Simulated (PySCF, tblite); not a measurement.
# C7H13FGe: geometry, infrared bands and NMR shifts

What infrared bands and NMR shifts should C7H13FGe (`C=C=C[C@H](CF)[CH2][GeH2][CH3]`) show?

Programs: tblite 0.8.0 and PySCF 2.14.0, with density-fitted response routines of our own. Each step states its level of theory. These are calculated values for one molecule in the gas phase, unless marked as measured. Atoms are numbered from 0 throughout.

## Step 1: The starting structure

22 atoms, charge 0, multiplicity 1; geometry from: force field or distance geometry start.

Bonds of the start (Å): C0–C1 1.30, C1–C2 1.31, C2–C3 1.49, C3–C4 1.52, C4–F5 1.37, C3–C6 1.49, C6–Ge7 1.93, Ge7–C8 1.94, C0–H9 1.07, C0–H10 1.06, C2–H11 1.05, C3–H12 1.10, C4–H13 1.12, C4–H14 1.09, C6–H15 1.13, C6–H16 1.13, Ge7–H17 1.55, Ge7–H18 1.53, C8–H19 1.10, C8–H20 1.10, C8–H21 1.13.

## Step 2: Optimising the geometry with GFN2-xTB

What the job is given:

```
{"job": {"kind": "relax", "xc": "GFN2-xTB", "basis": "xTB"}, "charge": 0, "multiplicity": 1}
C     -3.772400     1.257300    -0.479900
C     -2.782400     0.714400     0.164000
C     -1.772800     0.162000     0.798100
C     -0.680600    -0.332500    -0.078700
C     -0.871400    -1.837700    -0.087200
F      0.054100    -2.496300    -0.852300
C      0.594900     0.132900     0.543200
Ge     2.211200    -0.380700    -0.369500
C      3.472500     1.088000    -0.231800
H     -4.566100     0.599000    -0.755600
H     -3.700500     2.300800    -0.655400
H     -1.819000     0.113600     1.849400
H     -0.775500     0.032700    -1.110600
H     -1.844000    -1.991400    -0.628600
H     -1.005100    -2.199900     0.930100
H      0.675800    -0.287500     1.590700
H      0.583200     1.250600     0.687000
H      2.015100    -0.673700    -1.875400
H      2.823800    -1.590000     0.341600
H      3.497200     1.686600    -1.156000
H      4.484800     0.708800    -0.048400
H      3.166900     1.762200     0.623000
```

Started as:

```console
$ OMP_NUM_THREADS=1 python probes_run.py task.json out
```

The driver reads the jobs from task.json and runs them one after another.

What it wrote:

```text
step      E/eV     max force
  0    -766.53179    3.193
  1    -766.75621    2.296
  2    -766.80024    2.965
  3    -766.88569    0.740
  4    -766.94785    0.858
  5    -767.01154    0.937
  6    -767.03812    0.441
  7    -767.06572    0.352
  8    -767.08122    0.402
  9    -767.09072    0.216
 10    -767.09707    0.184
 11    -767.10419    0.277
 12    -767.11157    0.341
 13    -767.11810    0.226
 14    -767.12343    0.188
 15    -767.12862    0.191
 16    -767.13404    0.257
 17    -767.13853    0.173
 18    -767.14138    0.105
 19    -767.14328    0.102
 20    -767.14528    0.165
 21    -767.14794    0.161
 22    -767.15080    0.150
 23    -767.15309    0.095
 24    -767.15480    0.096
 25    -767.15642    0.095
 26    -767.15824    0.112
 27    -767.16007    0.122
 28    -767.16163    0.112
 29    -767.16300    0.079
 30    -767.16443    0.104
 31    -767.16588    0.094
 32    -767.16711    0.083
 33    -767.16815    0.076
 34    -767.16929    0.080
 35    -767.17074    0.111
 36    -767.17226    0.097
 37    -767.17345    0.097
 38    -767.17429    0.084
 39    -767.17507    0.068
 40    -767.17587    0.073
 41    -767.17658    0.087
 42    -767.17725    0.078
 43    -767.17813    0.079
 44    -767.17958    0.119
 45    -767.18177    0.153
 46    -767.18410    0.137
 47    -767.18586    0.086
 48    -767.18715    0.084
 49    -767.18835    0.093
 50    -767.18967    0.125
 51    -767.19094    0.147
 52    -767.19207    0.084
 53    -767.19317    0.072
 54    -767.19427    0.085
 55    -767.19553    0.100
 56    -767.19675    0.082
 57    -767.19791    0.076
 58    -767.19934    0.096
 59    -767.20111    0.125
 60    -767.20266    0.153
 61    -767.20245    0.166
 62    -767.20489    0.084
 63    -767.20563    0.064
 64    -767.20736    0.073
 65    -767.20801    0.076
 66    -767.20895    0.058
 67    -767.20962    0.065
 68    -767.21045    0.074
 69    -767.21121    0.078
 70    -767.21192    0.060
 71    -767.21250    0.063
 72    -767.21302    0.070
 73    -767.21352    0.046
 74    -767.21405    0.050
 75    -767.21462    0.057
 76    -767.21521    0.078
 77    -767.21572    0.065
 78    -767.21612    0.079
 79    -767.21652    0.048
 80    -767.21692    0.054
 81    -767.21723    0.048
 82    -767.21751    0.035
 83    -767.21776    0.034
 84    -767.21798    0.030
 85    -767.21816    0.026
 86    -767.21831    0.029
 87    -767.21846    0.026
 88    -767.21859    0.024
 89    -767.21870    0.019
 90    -767.21880    0.019
 91    -767.21887    0.018
 92    -767.21893    0.016
 93    -767.21898    0.014
 94    -767.21902    0.015
 95    -767.21905    0.013
 96    -767.21908    0.012
 97    -767.21910    0.009
```

Step by step: (not every step is listed)

```tsv
step	energy from step 0 (eV)	largest force (eV/Å)
0	0.0000	3.1927
1	-0.2244	2.2959
2	-0.2685	2.9654
3	-0.3539	0.7401
4	-0.4161	0.8579
5	-0.4797	0.9372
6	-0.5063	0.4414
7	-0.5339	0.3516
8	-0.5494	0.4019
16	-0.6023	0.2571
24	-0.6230	0.0963
32	-0.6353	0.0835
40	-0.6441	0.0727
48	-0.6554	0.0840
56	-0.6650	0.0817
64	-0.6756	0.0733
72	-0.6812	0.0702
80	-0.6851	0.0540
88	-0.6868	0.0244
92	-0.6871	0.0158
93	-0.6872	0.0143
94	-0.6872	0.0148
95	-0.6873	0.0127
96	-0.6873	0.0116
97	-0.6873	0.0094
```

Close pairs (by a distance rule), those that changed most:

```tsv
bond	before (Å)	after (Å)	change (Å)
C6–Ge7	1.926	1.991	+0.066
Ge7–H17	1.547	1.501	-0.046
C8–H21	1.131	1.087	-0.044
C6–H15	1.132	1.093	-0.039
C6–H16	1.127	1.093	-0.034
Ge7–C8	1.941	1.974	+0.033
C3–C6	1.493	1.526	+0.032
Ge7–H18	1.531	1.501	-0.030
```

The final coordinates are the input of the step that follows.

## Step 3: Vibrational analysis with GFN2-xTB

What the job is given:

```
{"job": {"kind": "ir", "xc": "GFN2-xTB", "basis": "xTB"}, "charge": 0, "multiplicity": 1}
C     -3.874879     1.433121    -0.498213
C     -2.925914     0.776922     0.087644
C     -1.964732     0.116019     0.653728
C     -0.758957    -0.412968    -0.081380
C     -0.713863    -1.928093     0.068348
F      0.302824    -2.437891    -0.713831
C      0.517331     0.227141     0.456073
Ge     2.199647    -0.373087    -0.424576
C      3.563420     1.023948    -0.132157
H     -4.745035     0.936657    -0.897518
H     -3.845755     2.506019    -0.602961
H     -1.984452    -0.072162     1.720120
H     -0.852165    -0.184470    -1.147924
H     -1.642725    -2.395013    -0.273775
H     -0.494893    -2.224143     1.098838
H      0.591613     0.045935     1.531201
H      0.439960     1.309249     0.326513
H      1.981904    -0.563881    -1.897056
H      2.700974    -1.667941     0.145743
H      3.254191     1.965787    -0.577909
H      4.516098     0.743342    -0.572555
H      3.724997     1.194894     0.929229
```

What it wrote:

```text
mode    cm-1     km/mol
  1      31.0      0.12
  2      58.6      0.24
  3      78.9      1.98
  4      95.0      1.68
  5     120.4      0.85
  6     137.8      1.02
  7     153.1     12.39
  8     189.9      2.37
  9     226.8      1.61
 10     255.0      2.26
 11     310.7      1.32
 12     389.8      5.11
 13     401.4     27.34
 14     407.4     13.20
 15     543.9     13.95
 16     553.3     17.77
 17     582.4     61.30
 18     609.8      7.46
 19     635.1     74.40
 20     681.3     81.21
 21     778.3    113.61
 22     797.9    250.93
 23     825.5     53.82
 24     845.9    125.71
 25     850.3     30.22
 26     852.9     21.25
 27     906.5      6.67
 28     971.1      0.91
 29     994.1     24.50
 30    1012.8     58.46
 31    1049.9     17.44
 32    1115.3     15.65
 33    1136.0      7.12
 34    1163.5      7.11
 35    1198.0      0.96
 36    1228.3     10.96
 37    1250.6      3.16
 38    1305.2      6.46
 39    1328.7      3.21
 40    1339.4      1.52
 41    1341.0      4.41
 42    1442.1      0.75
 43    1443.7      3.37
 44    1467.1      0.62
 45    1471.4      0.07
 46    1474.7      0.09
 47    1970.6    274.54
 48    2032.2    502.42
 49    2095.8    135.87
 50    2939.6      9.46
 51    2941.3     10.88
 52    2949.3     35.55
 53    2953.5     87.31
 54    2959.6     31.10
 55    3014.4     40.89
 56    3017.6     33.69
 57    3024.6     18.44
 58    3027.7     34.63
 59    3074.1     18.25
 60    3080.4     15.20
```

The strongest bands and the atoms that carry them (share of the mass-weighted mode):

```tsv
cm⁻¹	km/mol	atoms
681	81.2	H17 34 %, C6 21 %, H18 20 %
778	113.6	C6 25 %, H16 21 %, H15 21 %, H18 11 %
798	250.9	H20 33 %, H17 16 %, C8 13 %, H21 11 %
846	125.7	H18 49 %, H17 37 %
1971	274.5	H18 53 %, H17 46 %
2032	502.4	H17 53 %, H18 46 %
2096	135.9	C1 67 %, C2 17 %, C0 15 %
2954	87.3	H12 41 %, H14 35 %, H15 10 %
```

## Step 4: NMR shieldings: PBE0/pcSseg-1

The job, as its differences from that of step 3:

```diff
@@ -1,2 +1,2 @@
-{"job": {"kind": "ir", "xc": "GFN2-xTB", "basis": "xTB"}, "charge": 0, "multiplicity": 1}
+{"job": {"kind": "nmr", "xc": "PBE0", "basis": "pcSseg-1"}, "charge": 0, "multiplicity": 1}
 C     -3.874879     1.433121    -0.498213
```

Method: GIAO PBE0/pcSseg-1 NMR shielding, non-relativistic, gas phase.

What it wrote:

```text
coarse grid: 81112 points
cycle   1  E = -2450.2824105679  dE =  2.326e-01  |g| = 1.009e+00  |ddm| = 4.327e+00
cycle   2  E = -2450.2409553865  dE =  4.146e-02  |g| = 1.093e+00  |ddm| = 1.212e+00
cycle   3  E = -2450.3892424194  dE = -1.483e-01  |g| = 1.235e-01  |ddm| = 7.474e-01
cycle   4  E = -2450.3912921495  dE = -2.050e-03  |g| = 5.256e-02  |ddm| = 1.105e-01
cycle   5  E = -2450.3917048193  dE = -4.127e-04  |g| = 1.000e-02  |ddm| = 4.617e-02
cycle   6  E = -2450.3917244490  dE = -1.963e-05  |g| = 3.601e-03  |ddm| = 1.289e-02
cycle   7  E = -2450.3917275662  dE = -3.117e-06  |g| = 1.216e-03  |ddm| = 4.004e-03
final grid: 172936 points
cycle   8  E = -2450.3917725591  dE =  5.488e-07  |g| = 1.963e-03  |ddm| = 3.893e-03
cycle   9  E = -2450.3917704991  dE =  2.060e-06  |g| = 3.405e-03  |ddm| = 4.682e-03
cycle  10  E = -2450.3917735465  dE = -3.047e-06  |g| = 2.327e-04  |ddm| = 3.066e-03
cycle  11  E = -2450.3917735563  dE = -9.804e-09  |g| = 2.812e-05  |ddm| = 2.091e-04
cycle  12  E = -2450.3917735564  dE = -1.464e-10  |g| = 5.810e-06  |ddm| = 2.933e-05
converged SCF energy = -2450.3917735564

GIAO shielding tensors (ppm)
atom      isotropic    diamagn.    paramagn.     s11        s22        s33       span
  0 C      108.614     261.323    -152.709     22.314    132.567    170.962    148.647
  1 C      -33.554     262.561    -296.115    -67.217    -43.095      9.650     76.867
  2 C       90.327     261.665    -171.338      3.416    114.588    152.977    149.561
  3 C      141.172     246.926    -105.754    131.801    136.680    155.034     23.234
  4 C       94.495     244.799    -150.304     56.413     82.279    144.792     88.379
  5 F      403.560     476.739     -73.180    367.592    396.220    446.867     79.276
  6 C      164.040     253.812     -89.772    149.761    153.996    188.363     38.603
  7 Ge    1464.412    2756.090   -1291.678   1381.440   1458.074   1553.722    172.283
  8 C      191.453     249.850     -58.397    185.041    191.882    197.435     12.394
  9 H       26.763      27.909      -1.147     24.504     25.157     30.626      6.122
 10 H       26.764      31.136      -4.372     24.480     25.265     30.548      6.069
 11 H       26.842      30.649      -3.807     24.420     25.659     30.447      6.028
 12 H       29.118      34.473      -5.355     25.489     28.260     33.604      8.115
 13 H       26.884      29.982      -3.098     21.916     27.828     30.908      8.992
 14 H       27.512      31.153      -3.640     23.282     27.587     31.667      8.385
 15 H       30.898      34.478      -3.580     26.055     30.750     35.888      9.832
 16 H       30.619      35.056      -4.436     24.618     31.507     35.733     11.114
 17 H       27.754      31.134      -3.380     20.574     24.478     38.211     17.637
 18 H       27.610      30.689      -3.079     20.139     24.256     38.435     18.297
 19 H       31.635      30.861       0.774     26.345     29.248     39.313     12.968
 20 H       31.574      27.369       4.205     26.048     27.982     40.692     14.644
 21 H       31.576      29.973       1.603     26.345     29.152     39.229     12.884
```

Run time: 2.2 min. Hardware: 1 thread of Arm Neoverse N1, shared host; peak memory 1.2 GiB.

The references, computed at this level on geometries of the same kind, shield at (ppm): ¹H TMS 31.72, ¹³C TMS 186.9, ¹⁹F CFCl3 170.9, ⁷³Ge GeMe4 1331. Their shielding less the atom's gives the shift. The references are single molecules in the gas phase, so shifts against H2O, NH3, PH3, H3PO4 or CFCl3 are not on the usual liquid scales and can be off by tens of ppm. Atoms listed in one row are averaged.

```tsv
atoms	environment	σ (ppm)	δ (ppm)
C1	central carbon of an allene	-33.6	220.5
C2	terminal carbon of a cumulated C=C=C unit	90.3	96.6
C4	sp3 CH2 bonded to F	94.5	92.4
C0	terminal carbon of a cumulated C=C=C unit	108.6	78.3
C3	allylic sp3 CH	141.2	45.8
C6	sp3 CH2 bonded to Ge	164.0	22.9
C8	methyl carbon bonded to Ge	191.5	-4.5
H9, H10	hydrogen on a terminal carbon of a cumulated C=C=C unit	26.76	4.95
H11	hydrogen on a terminal carbon of a cumulated C=C=C unit	26.84	4.88
H13	hydrogen on an sp3 CH2 bonded to F	26.88	4.83
H14	hydrogen on an sp3 CH2 bonded to F	27.51	4.20
H18	hydrogen on a germanium bonded to 2 C	27.61	4.11
H17	hydrogen on a germanium bonded to 2 C	27.75	3.96
H12	hydrogen on an allylic sp3 CH	29.12	2.60
H16	hydrogen on an sp3 CH2 bonded to Ge	30.62	1.10
H15	hydrogen on an sp3 CH2 bonded to Ge	30.90	0.82
H19, H20, H21	hydrogen on a methyl carbon bonded to Ge	31.60	0.12
F5	fluorine on an sp3 carbon	403.6	-232.6
Ge7	germanium bonded to 2 C, 2 H	1464	-133
```

Charges from the same density, by scheme (e):

```tsv
atoms	Mulliken	IAO	Hirshfeld	ESP fit
C0	-0.14	-0.37	-0.12	-0.62
C1	-0.11	0.03	0.00	0.30
C2	-0.17	-0.21	-0.06	-0.66
C3	-0.34	-0.10	-0.03	0.42
C4	0.26	0.04	0.03	-0.02
F5	-0.34	-0.32	-0.09	-0.25
C6	-0.44	-0.50	-0.15	-0.46
Ge7	0.41	0.64	0.33	0.59
C8	-0.55	-0.69	-0.21	-0.71
```

Mayer bond orders: C0–C1 2.08, C1–C2 1.92, C2–C3 0.99, C3–C4 1.00, C4–F5 0.86, C3–C6 0.99, C6–Ge7 0.90, Ge7–C8 0.99.

The fields below are evaluated on a grid from the run's orbitals.

Frontier orbitals at PBE0/pcSseg-1, with the share of their density that lies nearest to each atom:

```tsv
orbital	energy (eV)	lies on
HOMO	-7.44	C1, C2 about 28 % each; C6 10 %
LUMO	0.19	C1 32 %; C0 22 %; H9, H11 about 9 % each
```

ELF in a plane through or near 7 of the atoms.

Ten even steps from '0' (0.00) to '9' (1.00):
```
0000000000000000000000000000
0000000000000000000000000000
0000000000000000000000000000
0000000241000000000289500000
0000004998000000000799910000
0000006999000100000599910000
0000565997004720012477620000
0002998374004710025717883000
0004999585234411025775997000
0001896653357456415642794000
0000121217737553625620130000
0000000243222154412420000000
0000003899400168500000000000
0000005999316533881000000000
0000002898048757999000000000
0000000273047725999000000000
0000000000013400683000000000
0000000000000000000000000000
0000000000000000000000000000
0000000000000000000000000000
```
The map spans 14.7 Å across and 10.1 Å up, centred on the molecule. Atoms in the plane (x, y in Å): C0 (3.9, 1.3), C3 (0.7, -0.4), Ge7 (-2.2, -0.3), H10 (3.9, 2.4), H13 (1.6, -2.4), H19 (-3.2, 2.1), H20 (-4.5, 0.9).

On the surface of density 0.002 e/bohr³ the electrostatic potential runs from -1.02 V near F5 to 1.00 V near H11.

## Step 5: Results

```
                                                              quantity                                                           value
                             strongest single infrared mode (GFN2-xTB)                                           2032 cm⁻¹, 502 km/mol
                                          zero-point energy (GFN2-xTB)                                                  107.4 kcal/mol
                                ¹³C shifts against TMS (PBE0/pcSseg-1)                   220.5, 96.6, 92.4, 78.3, 45.8, 22.9, -4.5 ppm
¹H shifts against TMS (PBE0/pcSseg-1, means over atoms taken as alike)  4.95, 4.88, 4.83, 4.20, 4.11, 3.96, 2.60, 1.10, 0.82, 0.12 ppm
                              ¹⁹F shifts against CFCl3 (PBE0/pcSseg-1)                                                      -232.6 ppm
                             ⁷³Ge shifts against GeMe4 (PBE0/pcSseg-1)                                                        -133 ppm
                                 surface potential, least and greatest                                              -1.02 V and 1.00 V
```

The optimisation took 97 steps and gained 0.687 eV; among the close pairs (by a distance rule), C6–Ge7 changed most, from 1.926 to 1.991 Å. All 60 modes are real, so the xTB geometry is a minimum. The strongest single mode, at 2032 cm⁻¹, moves mainly H17 and H18. GFN2-xTB is a fitted tight-binding method: band positions and strengths are rough. Its intensities can rank the bands wrongly. The most deshielded carbon is C1 (central carbon of an allene), at 220.5 ppm: the central sp carbon of an allene is among the most deshielded carbons of hydrocarbons. At PBE0/pcSseg-1: The widest tensor belongs to Ge7: span 172 ppm, with a paramagnetic part of -1292 ppm. Spin-orbit coupling is left out, which matters for shieldings and couplings at and beside the heavy atoms.
